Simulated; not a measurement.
# AlCr2: the cost of one run

Program: an electronic-structure code. Level of theory: DFT PBE, scalar-relativistic, plane waves, PAW. These are calculated values, not measurements.

### 1 Starting point

The structure is tetragonal, space group I4/mmm (No. 139). The conventional cell has a = 2.956 Å, b = 2.956 Å, c = 8.699 Å, α = 90.00°, β = 90.00°, γ = 90.00°. Al (site symmetry 4/mmm) is surrounded by 10 Cr at 2.63 to 2.75 Å and 4 Al at 2.96 Å. Cr (site symmetry 4mm) has 4 Cr at 2.38 Å and 5 Al at 2.63 to 2.75 Å as nearest neighbours.

Structure file:

```xyz
3
Lattice="-1.4779 1.4779 4.3496 1.4779 -1.4779 4.3496 1.4779 1.4779 -4.3496" Properties=species:S:1:pos:R:3 pbc="T T T"
Al    0.0000    0.0000    0.0000
Cr    0.0000    0.0000    2.7475
Cr    0.0000    0.0000    5.9516
```

This cell comes from an earlier session at PBE: 12.667 Å³/atom at 0.02 GPa, on a 8×8×8 mesh.

### 2 Antiferromagnetic, in the cell as typed

Contents of input.yaml:

```yaml
crystal:
  lattice:
    - [-1.4779070362, 1.4779070362, 4.3495854698]
    - [1.4779070362, -1.4779070362, 4.3495854698]
    - [1.4779070362, 1.4779070362, -4.3495854698]
  atoms:
    - { symbol: Al, position: [0.0, 0.0, 0.0] }
    - { symbol: Cr, position: [0.3158389184, 0.3158389184, 0.0], spin: 2.0 }
    - { symbol: Cr, position: [0.6841610816, 0.6841610816, 0.0], spin: -2.0 }
basis:
  ecutwfc: 300
  ecutrho_ratio: 4
kpoints:
  mp_grid: { grid: [8, 8, 8] }
hamiltonian:
  xc: pbe
scf:
  occupations: { method: gaussian, width: 0.05 }
  lower_state_search: "off"
output:
  forces: true
  stress: true
  eigenvalues: true
  populations: true
magnetization:
  spin_polarized: true
```

On the command line:

```bash
$ dft run input.yaml --threads 1 --pin off --max-ram 2560MiB --backend cpu --events-out ev --progress --plain --runs-dir out
```

**Question.** How long does this run take on 1 thread of Arm Neoverse V1, shared host, and how much memory does it need?

About 26 s, with a peak of 0.33 GiB.
